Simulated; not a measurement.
**ZrSi4Ru: what a guessed cell relaxes into**

Where does this trial cell of ZrSi4Ru go when cell and atoms are let free?

Method: DFT PBE, scalar-relativistic, plane waves, PAW.

## 1. The starting structure

Symmetry: P6/mmm, No. 191, hexagonal system. Conventional cell: a = 3.701 Å, b = 3.701 Å, c = 8.106 Å, α = 90.00°, β = 90.00°, γ = 120.00°. Zr (site symmetry 6/mmm) is surrounded by 12 Si at 3.46 Å and 6 Zr at 3.70 Å. Si (site symmetry 3m) is surrounded by 3 Si at 2.14 Å and 3 Ru at 2.52 Å. Around Ru (site symmetry 6/mmm) lie 12 Si at 2.52 Å.

Structure file:

```
CELL_PARAMETERS angstrom
3.70075 0.00000 0.00000
-1.85037 3.20494 0.00000
0.00000 0.00000 8.10617
ATOMIC_POSITIONS crystal
Zr 0.00000 0.00000 0.50000
Si 0.33333 0.66667 0.83631
Si 0.33333 0.66667 0.16369
Si 0.66667 0.33333 0.16369
Si 0.66667 0.33333 0.83631
Ru 0.00000 0.00000 0.00000
```

The cell is invented: random cell by space group and Wyckoff sites (P6/mmm, No. 191). Lengths come from tabulated atomic sizes and are only a guess.

## 2. A first look at the guess

The input, input.yaml:

```yaml
crystal:
  lattice:
    - [3.70074656, 0.0, 0.0]
    - [-1.85037328, 3.20494053, 0.0]
    - [0.0, 0.0, 8.10617144]
  atoms:
    - { symbol: Zr, position: [0.0, 0.0, 0.5] }
    - { symbol: Si, position: [0.33333333, 0.66666667, 0.83630819] }
    - { symbol: Si, position: [0.33333333, 0.66666667, 0.16369181] }
    - { symbol: Si, position: [0.66666667, 0.33333333, 0.16369181] }
    - { symbol: Si, position: [0.66666667, 0.33333333, 0.83630819] }
    - { symbol: Ru, position: [0.0, 0.0, 0.0] }
basis:
  ecutwfc: 420
kpoints:
  mp_grid: { grid: [6, 6, 2] }
hamiltonian:
  xc: pbe
scf:
  occupations: { method: gaussian, width: 0.1 }
  lower_state_search: "off"
output:
  forces: true
  stress: true
  eigenvalues: true
```

Command:

```sh
$ dft run input.yaml --threads 1 --pin off --max-ram 2560MiB --backend cpu --events-out ev --progress --plain --runs-dir out
```

Standard output, cut to the lines that bear on the results:

```text
[...]
SCF converged after 7 iterations
Free energy (F): -12601.440463 eV
[...]
E sigma→0 (E₀):  -12601.432260 eV
Entropy (-TS):   -0.016407 eV (-2.735 meV/atom)
Fermi energy:    13.392711 eV
[...]
--- Forces (eV/Å), atoms counted from 1 ---
  atom   1  Zr     0.00000000    -0.00000000     0.00000000
  atom   2  Si     0.00000000     0.00000000    -2.46203303
  atom   3  Si     0.00000000     0.00000000     2.46203303
  atom   4  Si     0.00000000     0.00000000     2.46203303
  atom   5  Si     0.00000000     0.00000000    -2.46203303
  atom   6  Ru    -0.00000000     0.00000000     0.00000000
[...]
--- Stress (GPa, compression-positive) ---
       36.712570       0.000000       0.000000
        0.000000      36.712570       0.000000
        0.000000       0.000000      -2.165472
  P = ⅓ Tr σ = 23.7532 GPa (237.532 kbar)
--- Band table (eV; the first three rows and the last of 14) ---
[...]
```

It took 2.4 s on 1 thread of Arm Neoverse V2, shared host; peak memory 0.36 GiB.

The probe gives pressure 23.8 GPa, largest force 2.46 eV/Å, gap on this mesh none (metal). A guess like this is first relaxed loosely on the coarse mesh.

## 3. Coarse relaxation

input.yaml, as its differences from that of step 2:

```diff
@@ -25 +25,6 @@
   eigenvalues: true
+relax:
+  adjacent_minimum: "off"
+  f_tol: 0.04
+  max_steps: 70
+  cell: { stress_tol: 0.4 }
```

Command:

```sh
$ dft run input.yaml --threads 1 --pin off --max-ram 2560MiB --backend cpu --events-out ev --progress --plain --runs-dir out
```

Standard output:

```text
Warning: RAYON_NUM_THREADS=1 ignored (pool sized by the plan → 1); use --threads N
Engine: dft, aarch64-unknown-linux-gnu
Pseudopotentials: kind: paw
Pseudopotential: Zr, paw, valence charge 12, recommended cutoff 420 eV (normal), Zr.paw
Pseudopotential: Si, paw, valence charge 4, recommended cutoff 420 eV (normal), Si.paw
Pseudopotential: Ru, paw, valence charge 16, recommended cutoff 420 eV (normal), Ru.paw
Functional definition: PBE
  parameter kappa = 0.804
  parameter beta = 0.06672455060314922
  exchange = pbe_x(kappa = kappa, mu = beta*pi^2/3)
  correlation = pbe_c(beta = beta)
Crystal: 6 atoms, lattice volume = 96.145 Å³
Basis set: ecut = 420 eV, 1911 PW (Γ), exchange–correlation on 50×50×120 points (8 copies of the dense FFT grid, shifted against one another)
Bands: 28, of which v1, the nominal top of the filled ones, is band 22 counted from 1 (21 counted from 0)
Symmetry: 24 space group operations
Space group: P6/mmm (ITA 191), of the structure as read, at distance tolerance 4.6e-5 Å
k-points: 14 of 72
Non-local potential: Zr, projectors of the file, l = 0: 3, l = 1: 2, l = 2: 2, l = 3: 2
Non-local potential: Si, projectors of the file, l = 0: 2, l = 1: 2, l = 2: 2
Non-local potential: Ru, projectors of the file, l = 0: 3, l = 1: 2, l = 2: 2, l = 3: 1
PAW form: soft (Blöchl's): semilocal exchange-correlation on the pseudo side does not see the compensation charge
PAW one-centre angular grid: Zr, 590 points (default); XC on 64 Gauss nodes
PAW one-centre angular grid: Si, 110 points (default); XC on 64 Gauss nodes
PAW one-centre angular grid: Ru, 590 points (default); XC on 64 Gauss nodes
Initial density: superposition of atomic densities (neutral atoms: chi_scale 0, normalization atom), corrected by the library's trained network
Initial wavefunctions: pseudopotential atomic-orbital guess
Functional: x = pbe(κ = 0.804, μ = 0.2195149727645171), c = pbe(β = 0.06672455060314922)
SCF iter   1: F=—  HF=-12601.467359 eV  |F-HF|=—  |Δ(HF+E_count)|=         —  Δρ=9.09e-3  dr2=1.40e-1  ethr=1.77e-3  ⟨swp⟩=6.8  Hψ=1787  notcnv=0
preconditioner: auto → Resta (q_TF=auto, 2.395 Å⁻¹)  ε∞=10.5  [insulator: Δε(μ)=0.140 eV  Ē_g=6.501 eV  σ=0.100 eV  W_gap=0.51  n_scr=24 (ndim 8)  ℏωp=20.0 eV  f_vac=0.000  D(μ)=3.19/eV (n_scr^D=24)  ε∞_Penn≈10.5]
SCF iter   2: F=—  HF=-12601.445848 eV  |F-HF|=—  |Δ(HF+E_count)|=   2.15e-2  Δρ=4.25e-3  dr2=2.29e-2  ethr=3.17e-4  ⟨swp⟩=1.1  Hψ=507  notcnv=0
preconditioner: auto → Kerker (q_TF=auto, 2.395 Å⁻¹)  [metal: Δε(μ)=0.149 eV  Ē_g=6.502 eV  σ=0.100 eV  W_gap=0.49  n_scr=24 (ndim 8)  ℏωp=20.0 eV  f_vac=0.000  D(μ)=3.20/eV (n_scr^D=24)]
SCF iter   3: F=—  HF=-12601.440725 eV  |F-HF|=—  |Δ(HF+E_count)|=   5.12e-3  Δρ=1.02e-3  dr2=1.23e-3  ethr=5.21e-5  ⟨swp⟩=2.1  Hψ=520  notcnv=0
SCF iter   4: F=—  HF=-12601.440548 eV  |F-HF|=—  |Δ(HF+E_count)|=   1.77e-4  Δρ=2.99e-4  dr2=1.31e-4  ethr=2.79e-6  ⟨swp⟩=2.3  Hψ=622  notcnv=0
SCF iter   5: F=—  HF=-12601.440542 eV  |F-HF|=—  |Δ(HF+E_count)|=   6.23e-6  Δρ=1.06e-4  dr2=1.86e-5  ethr=2.99e-7  ⟨swp⟩=2.4  Hψ=601  notcnv=0
SCF iter   6: F=—  HF=-12601.440463 eV  |F-HF|=—  |Δ(HF+E_count)|=   7.88e-5  Δρ=2.04e-5  dr2=4.16e-7  ethr=4.23e-8  ⟨swp⟩=2.0  Hψ=491  notcnv=0
SCF iter   7: F=-12601.440463 eV  HF=-12601.440463 eV  |F-HF|=5.51e-10  |Δ(HF+E_count)|=   1.45e-8  Δρ=3.92e-6  dr2=1.13e-8  ethr=2.27e-10  ⟨swp⟩=8.9  Hψ=1756  notcnv=0
SCF 1 converged in 7 iterations: F = -12601.440463 eV  dr2 = 1.13e-8
relax step   1: F+E_penalty+E_count = -12601.44046327 eV  Δ(F+E_penalty+E_count) = +0.000e0 eV  max|allowed force component| = 2.462e0 eV/Å  Δτ_max = 0.0000 Å  P = +23.753 GPa  Ω = 96.145 Å³  (7 SCF iters, dr2 threshold 1.00e-7 eV, accepted)
Crystal: 6 atoms, lattice volume = 98.658 Å³
Basis set: ecut = 420 eV, 1921 PW (Γ), exchange–correlation on 50×50×120 points (8 copies of the dense FFT grid, shifted against one another)
Initial density: handed on by an earlier stage of this run
Initial wavefunctions: those handed on with the density
iter 1 solved again at ethr=6.73e-4 eV; its pass at ethr=3.10e-3 eV (dr2=2.96e-1 eV) is discarded
SCF iter   1: F=—  HF=-12603.930644 eV  |F-HF|=—  |Δ(HF+E_count)|=         —  Δρ=1.32e-2  dr2=3.00e-1  ethr=6.73e-4  ⟨swp⟩=1.0  Hψ=2144  notcnv=0
preconditioner: auto → Kerker (q_TF=auto, 2.385 Å⁻¹)  [metal: Δε(μ)=0.018 eV  Ē_g=6.159 eV  σ=0.100 eV  W_gap=0.10  n_scr=22 (ndim 8)  ℏωp=19.8 eV  f_vac=0.000  D(μ)=3.46/eV (n_scr^D=36)]
SCF iter   2: F=—  HF=-12603.883119 eV  |F-HF|=—  |Δ(HF+E_count)|=   4.75e-2  Δρ=8.02e-3  dr2=1.02e-1  ethr=6.73e-4  ⟨swp⟩=1.0  Hψ=392  notcnv=0
SCF iter   3: F=—  HF=-12603.859584 eV  |F-HF|=—  |Δ(HF+E_count)|=   2.35e-2  Δρ=1.53e-3  dr2=3.44e-3  ethr=2.32e-4  ⟨swp⟩=2.1  Hψ=534  notcnv=0
SCF iter   4: F=—  HF=-12603.859244 eV  |F-HF|=—  |Δ(HF+E_count)|=   3.41e-4  Δρ=5.26e-4  dr2=4.00e-4  ethr=7.82e-6  ⟨swp⟩=2.3  Hψ=598  notcnv=0
SCF iter   5: F=—  HF=-12603.859179 eV  |F-HF|=—  |Δ(HF+E_count)|=   6.46e-5  Δρ=1.38e-4  dr2=2.99e-5  ethr=9.08e-7  ⟨swp⟩=2.1  Hψ=570  notcnv=0
SCF iter   6: F=—  HF=-12603.859177 eV  |F-HF|=—  |Δ(HF+E_count)|=   1.92e-6  Δρ=2.89e-5  dr2=1.09e-6  ethr=6.79e-8  ⟨swp⟩=2.1  Hψ=622  notcnv=0
SCF iter   7: F=-12603.859177 eV  HF=-12603.859177 eV  |F-HF|=1.85e-8  |Δ(HF+E_count)|=   8.71e-8  Δρ=6.74e-6  dr2=5.46e-8  ethr=1.36e-9  ⟨swp⟩=5.6  Hψ=1589  notcnv=0
the search or the solves at the SCF's close seem to have found levels that the self-consistency loop had missed (the run counts 1). By its estimate they hold under 1e-12 electrons; where the run keeps them, the occupations were computed again with them
SCF 2 converged in 7 iterations: F = -12603.859177 eV  dr2 = 5.46e-8
relax step   2: F+E_penalty+E_count = -12603.85917694 eV  Δ(F+E_penalty+E_count) = -2.419e0 eV  max|allowed force component| = 1.089e0 eV/Å  Δτ_max = 0.1447 Å  P = +5.009 GPa  Ω = 98.658 Å³  energy of the carried Pulay correction = -6.168e-4 eV  (7 SCF iters, dr2 threshold 6.00e-7 eV, accepted)
Crystal: 6 atoms, lattice volume = 97.136 Å³
iter 1 solved again at ethr=2.76e-4 eV; its pass at ethr=3.10e-3 eV (dr2=1.21e-1 eV) is discarded
SCF iter   1: F=—  HF=-12604.921583 eV  |F-HF|=—  |Δ(HF+E_count)|=         —  Δρ=9.83e-3  dr2=1.21e-1  ethr=2.76e-4  ⟨swp⟩=1.0  Hψ=2243  notcnv=0
preconditioner: auto → Resta (q_TF=auto, 2.391 Å⁻¹)  ε∞=11.4  [insulator: Δε(μ)=0.137 eV  Ē_g=6.194 eV  σ=0.100 eV  W_gap=0.65  n_scr=22 (ndim 8)  ℏωp=19.9 eV  f_vac=0.000  D(μ)=3.28/eV (n_scr^D=22)  ε∞_Penn≈11.4]
SCF iter   2: F=—  HF=-12604.909742 eV  |F-HF|=—  |Δ(HF+E_count)|=   1.18e-2  Δρ=4.93e-3  dr2=2.44e-2  ethr=2.74e-4  ⟨swp⟩=1.0  Hψ=392  notcnv=0
SCF iter   3: F=—  HF=-12604.906368 eV  |F-HF|=—  |Δ(HF+E_count)|=   3.37e-3  Δρ=9.89e-4  dr2=1.07e-3  ethr=5.55e-5  ⟨swp⟩=1.1  Hψ=401  notcnv=0
SCF iter   4: F=—  HF=-12604.906284 eV  |F-HF|=—  |Δ(HF+E_count)|=   8.42e-5  Δρ=2.17e-4  dr2=4.84e-5  ethr=2.44e-6  ⟨swp⟩=2.5  Hψ=615  notcnv=0
SCF iter   5: F=—  HF=-12604.906310 eV  |F-HF|=—  |Δ(HF+E_count)|=   2.65e-5  Δρ=4.68e-5  dr2=2.12e-6  ethr=1.10e-7  ⟨swp⟩=2.1  Hψ=602  notcnv=0
SCF iter   6: F=-12604.906311 eV  HF=-12604.906311 eV  |F-HF|=6.94e-9  |Δ(HF+E_count)|=   1.33e-7  Δρ=7.79e-6  dr2=6.43e-8  ethr=1.36e-9  ⟨swp⟩=5.4  Hψ=1684  notcnv=0
SCF 3 converged in 6 iterations: F = -12604.906311 eV  dr2 = 6.43e-8
relax step   3: F+E_penalty+E_count = -12604.90631056 eV  Δ(F+E_penalty+E_count) = -1.047e0 eV  max|allowed force component| = 6.522e-1 eV/Å  Δτ_max = 0.0653 Å  P = +1.032 GPa  Ω = 97.136 Å³  energy of the carried Pulay correction = -2.451e-4 eV  (6 SCF iters, dr2 threshold 6.00e-7 eV, accepted)
[... from here on, the SCF cycles and remarks between the steps are left out ...]
relax step   4: F+E_penalty+E_count = -12605.69480210 eV  Δ(F+E_penalty+E_count) = -7.885e-1 eV  max|allowed force component| = 6.415e-1 eV/Å  Δτ_max = 0.0354 Å  P = -1.573 GPa  Ω = 95.106 Å³  energy of the carried Pulay correction = +2.595e-4 eV  (6 SCF iters, dr2 threshold 6.00e-7 eV, accepted)
relax step   5: F+E_penalty+E_count = -12606.29938469 eV  Δ(F+E_penalty+E_count) = -6.046e-1 eV  max|allowed force component| = 4.229e-1 eV/Å  Δτ_max = 0.0596 Å  P = +0.429 GPa  Ω = 91.093 Å³  energy of the carried Pulay correction = +1.290e-3 eV  (6 SCF iters, dr2 threshold 6.00e-7 eV, accepted)
relax step   6: F+E_penalty+E_count = -12606.64056348 eV  Δ(F+E_penalty+E_count) = -3.412e-1 eV  max|allowed force component| = 1.696e-1 eV/Å  Δτ_max = 0.0373 Å  P = +2.737 GPa  Ω = 88.140 Å³  energy of the carried Pulay correction = +2.077e-3 eV  (6 SCF iters, dr2 threshold 6.00e-7 eV, accepted)
relax step   7: F+E_penalty+E_count = -12606.72183412 eV  Δ(F+E_penalty+E_count) = -8.127e-2 eV  max|allowed force component| = 6.757e-2 eV/Å  Δτ_max = 0.0234 Å  P = -0.551 GPa  Ω = 89.410 Å³  energy of the carried Pulay correction = +1.735e-3 eV  (6 SCF iters, dr2 threshold 6.00e-7 eV, accepted)
relax step   8: F+E_penalty+E_count = -12606.72484670 eV  Δ(F+E_penalty+E_count) = -3.013e-3 eV  max|allowed force component| = 3.399e-3 eV/Å  Δτ_max = 0.0042 Å  P = +0.043 GPa  Ω = 89.116 Å³  energy of the carried Pulay correction = +1.814e-3 eV  (6 SCF iters, dr2 threshold 6.00e-7 eV, accepted)
relax step   9: F+E_penalty+E_count = -12606.74317718 eV  Δ(F+E_penalty+E_count) = -1.833e-2 eV  max|allowed force component| = 2.795e-3 eV/Å  Δτ_max = 0.0000 Å  P = +0.339 GPa  Ω = 89.116 Å³  stress off target by 4.43e-1 GPa  SCF on the basis re-selected at this cell (its energy is not comparable with the rows above)  (6 SCF iters)
relax step  10: F+E_penalty+E_count = -12606.74350781 eV  Δ(F+E_penalty+E_count) = -3.306e-4 eV  max|allowed force component| = 2.654e-3 eV/Å  Δτ_max = 0.0009 Å  P = +0.057 GPa  Ω = 89.300 Å³  energy of the carried Pulay correction = -4.478e-5 eV  (6 SCF iters, dr2 threshold 4.90e-7 eV, accepted)
iter 1 solved again at ethr=7.41e-7 eV; its pass at ethr=3.10e-3 eV (dr2=3.26e-4 eV) is discarded
SCF iter   1: F=—  HF=-12606.743550 eV  |F-HF|=—  |Δ(HF+E_count)|=         —  Δρ=5.38e-6  dr2=7.19e-9  ethr=7.41e-7  ⟨swp⟩=3.0  Hψ=2681  notcnv=0
eigensolver tolerance schedule: the retry pair's looser diagonalisation over-reported the residual by 45319.04 of it (diagonalisation noise at an unbounded share of the residual, at the tolerance the schedule requests for it); recorded, not acted on — ethr = c·dr2/N_el stays at c = 1.0e-1
preconditioner: auto → Kerker (q_TF=auto, 2.425 Å⁻¹)  [metal: Δε(μ)=0.099 eV  Ē_g=6.504 eV  σ=0.100 eV  W_gap=0.48  n_scr=22 (ndim 8)  ℏωp=20.8 eV  f_vac=0.000  D(μ)=2.09/eV (n_scr^D=20)]
SCF iter   2: F=—  HF=-12606.743556 eV  |F-HF|=—  |Δ(HF+E_count)|=   5.18e-6  Δρ=2.70e-6  dr2=1.79e-9  ethr=1.63e-11  ⟨swp⟩=3.1  Hψ=1017  notcnv=0
iter 3 did not close the SCF: its close was put off for the readings that it lacked (scf_convergence_deferred on its scf_iter line)
SCF iter   3: F=-12606.743556 eV  HF=-12606.743556 eV  |F-HF|=1.56e-10  |Δ(HF+E_count)|=   1.05e-9  Δρ=1.32e-6  dr2=5.44e-10  ethr=4.07e-12  ⟨swp⟩=1.0  Hψ=392  notcnv=0
iter 4 did not close the SCF: its close was put off for the readings that it lacked (scf_convergence_deferred on its scf_iter line)
SCF iter   4: F=-12606.743556 eV  HF=-12606.743556 eV  |F-HF|=1.82e-11  |Δ(HF+E_count)|=  3.42e-10  Δρ=1.44e-7  dr2=3.01e-11  ethr=1.24e-12  ⟨swp⟩=2.6  Hψ=646  notcnv=0
iter 5 did not close the SCF: its close was put off for the readings that it lacked (scf_convergence_deferred on its scf_iter line)
SCF iter   5: F=-12606.743556 eV  HF=-12606.743556 eV  |F-HF|=1.82e-12  |Δ(HF+E_count)|=  9.09e-12  Δρ=3.82e-8  dr2=2.34e-12  ethr=1.00e-12  ⟨swp⟩=1.0  Hψ=392  notcnv=0
iter 6 did not close the SCF: its close was put off for the readings that it lacked (scf_convergence_deferred on its scf_iter line)
SCF iter   6: F=-12606.743556 eV  HF=-12606.743556 eV  |F-HF|=1.82e-12  |Δ(HF+E_count)|=    0.00e0  Δρ=1.47e-8  dr2=2.56e-13  ethr=1.00e-12  ⟨swp⟩=1.0  Hψ=392  notcnv=0
SCF iter   7: F=-12606.743556 eV  HF=-12606.743556 eV  |F-HF|=1.82e-12  |Δ(HF+E_count)|=  3.64e-12  Δρ=5.56e-9  dr2=3.14e-14  ethr=1.00e-12  ⟨swp⟩=1.0  Hψ=840  notcnv=0
SCF 11 converged in 7 iterations: F = -12606.743556 eV  dr2 = 3.14e-14
relax step  11: F+E_penalty+E_count = -12606.74355563 eV  Δ(F+E_penalty+E_count) = -4.781e-5 eV  max|allowed force component| = 2.653e-3 eV/Å  Δτ_max = 0.0000 Å  P = +0.057 GPa  Ω = 89.300 Å³  stress off target by 7.50e-2 GPa  SCF on the basis re-selected at this cell (its energy is not comparable with the rows above)  (7 SCF iters)
basis re-selected at this cell: Δ(F+E_penalty+E_count) = -4.781e-5 eV, ΔP = -0.000 GPa vs the last step (what re-selecting the basis moved, of the pressure what is left beyond the Pulay correction that the steps carried, after the strain that the cell walked since its last selection, with what the two solves' SCF thresholds leave and, on support functions, any second-order correction that the steps lacked; it is no measure of the basis error at this ecutwfc). This SCF's stress stands 7.50e-2 GPa from its target on what of the cell is left free (relax.cell.stress_tol is 4.00e-1 GPa) and its largest allowed force component is 2.65e-3 eV/Å (relax.f_tol is 4.00e-2 eV/Å): within both
SCF converged after 7 iterations
Free energy (F): -12606.743556 eV
Harris-Foulkes:  -12606.743556 eV  (|F-HF|=1.82e-12)
Internal energy: -12606.733088 eV  (E = F + TS)
E sigma→0 (E₀):  -12606.738322 eV
Entropy (-TS):   -0.010468 eV (-1.745 meV/atom)
Fermi energy:    14.662579 eV
--- Per-component energies (eV) ---
  E_band       = -163.948687
  E_kinetic    = 1022.819198
  E_local      = -2896.417680  (includes V_loc(G=0)·N_el)
  E_nonlocal   = 525.198538
  E_hartree    = 1061.541125
  E_xc         = -579.544072
  E_vxc        = -626.145437  (∫ρ·V_xc dr)
  E_paw        = -8466.035108  (= ΣΔE_a)
  E_vpaw       = -312.485438  (= ΣTr[D̂ρ^β])
  E_aug_tail   = -0.000109  (compensation charges beyond the density's cutoff)
  E_ewald      = -3274.294979
  E_smearing   = -0.010468  (= −TS)
  E_closure    = -0.000000  (closes the sum)
  Σ components = -12606.743556   (vs F -12606.743556, Δ=0.00e0)
--- Forces (eV/Å), atoms counted from 1 ---
  atom   1  Zr    -0.00000000     0.00000000     0.00000000
  atom   2  Si     0.00000000     0.00000000     0.00265272
  atom   3  Si     0.00000000     0.00000000    -0.00265272
  atom   4  Si    -0.00000000    -0.00000000    -0.00265272
  atom   5  Si    -0.00000000    -0.00000000     0.00265272
  atom   6  Ru    -0.00000000    -0.00000000     0.00000000
  max |Σ_I F_I| component: 3.70e-17 eV/Å
--- Stress (GPa, compression-positive) ---
        0.074969       0.000000       0.000000
       -0.000000       0.074969      -0.000000
        0.000000      -0.000000       0.022242
  P = ⅓ Tr σ = 0.0574 GPa (0.574 kbar)
--- Band table (eV; the first three rows and the last of 14) ---
  k-point 0: bands = ["-57.9987", "-35.1881", "-28.1341", "-28.1341", "-27.9134", "-13.2369", "-13.2165", "-13.2165", "0.8947", "4.4812", "7.1315", "8.5952", "8.5952", "10.4604", "10.6457", "10.6457", "11.2708", "12.5901", "12.5901", "12.9146", "12.9146", "14.0197", "14.0197", "15.1787", "15.2266", "15.3931", "15.3931", "17.0118"]
  k-point 1: bands = ["-57.9987", "-35.1887", "-28.1341", "-28.1341", "-27.9109", "-13.2506", "-13.2168", "-13.2168", "1.3114", "3.1639", "8.8348", "8.8348", "9.5709", "10.7054", "10.9864", "10.9864", "11.2151", "11.2151", "11.2448", "12.3922", "12.3922", "13.2378", "13.9367", "15.2135", "15.2135", "16.2659", "16.6066", "16.6066"]
  k-point 2: bands = ["-57.9987", "-35.1874", "-28.1362", "-28.1347", "-27.9131", "-13.2335", "-13.2333", "-13.2204", "1.2167", "4.6005", "7.1460", "7.4781", "8.7338", "9.8963", "10.0577", "11.0357", "11.9081", "12.1939", "12.4004", "12.8045", "13.2607", "13.4762", "14.0372", "14.8978", "15.4797", "16.4591", "16.9266", "17.2142"]
  k-point 13: bands = ["-57.9985", "-35.1853", "-28.1399", "-28.1399", "-27.9097", "-13.2633", "-13.2633", "-13.2345", "3.9575", "3.9575", "5.7334", "5.7334", "7.6151", "8.9833", "10.7988", "10.7988", "11.7791", "11.7791", "12.2902", "13.1154", "13.1154", "14.8026", "15.6817", "15.6817", "17.0824", "17.0824", "17.1048", "17.1048"]
--- Relaxed structure (9 steps of the walk, 9 accepted, 2 SCFs on fresh bases) ---
  F+E_penalty+E_count = -12606.74355563 eV   max|allowed force component| = 2.653e-3 eV/Å   (the final SCF, on the basis selected at the relaxed cell)
  cell:  # Å, volume = 89.2996 Å³
    - [4.173079574688863, 7.260417180581193e-34, 2.204055215533576e-33]
    - [-2.0865397873444316, 3.6139929236945165, -4.732570357211577e-34]
    - [4.259820002839134e-33, 1.2495472008328125e-33, 5.9211448894672305]
  atoms:
    - { symbol: Zr, position: [6.287353565915987e-34, 1.1110858952221747e-34, 0.5] }
    - { symbol: Si, position: [0.3333333333333333, 0.6666666666666666, 0.7918205081420581] }
    - { symbol: Si, position: [0.3333333333333333, 0.6666666666666666, 0.2081794918579421] }
    - { symbol: Si, position: [0.6666666666666666, 0.3333333333333333, 0.2081794918579421] }
    - { symbol: Si, position: [0.6666666666666666, 0.3333333333333333, 0.7918205081420581] }
    - { symbol: Ru, position: [-6.039990757335683e-33, -9.232967298325117e-35, 2.229170249092601e-21] }
```

It took 27 s on 1 thread of Arm Neoverse V2, shared host; peak memory 0.38 GiB.

The steps of the relaxation:

```csv
step,E - E(step 1) (eV/cell),largest force component (eV/Å),pressure (GPa),volume (Å³)
1,0.0000,2.4620,23.75,96.14
2,-2.4187,1.0885,5.01,98.66
3,-3.4658,0.6522,1.03,97.14
4,-4.2543,0.6415,-1.57,95.11
5,-4.8589,0.4229,0.43,91.09
6,-5.2001,0.1696,2.74,88.14
7,-5.2814,0.0676,-0.55,89.41
8,-5.2844,0.0034,0.04,89.12
9,-5.3027,0.0028,0.34,89.12
10,-5.3030,0.0027,0.06,89.30
11,-5.3031,0.0027,0.06,89.30
```

Step 1 is the start. Steps 9, 11 each repeat the geometry before them on a plane-wave basis chosen anew, so the energy can jump there without any move.

|  | before | after | change |
| --- | --- | --- | --- |
| a (Å) | 3.701 | 4.173 | +12.8 % |
| b (Å) | 3.701 | 4.173 | +12.8 % |
| c (Å) | 8.106 | 5.921 | -27.0 % |
| volume (Å³/atom) | 16.02 | 14.88 | -7.1 % |
| shortest distance (Å) | 2.137 | 2.409 | +12.8 % |
| space group (0.01 Å) | P6/mmm | P6/mmm | same |

The run keeps the 24 symmetry operations of the start, so it could not have lowered the symmetry.

(Continued in part 2 of 4.)
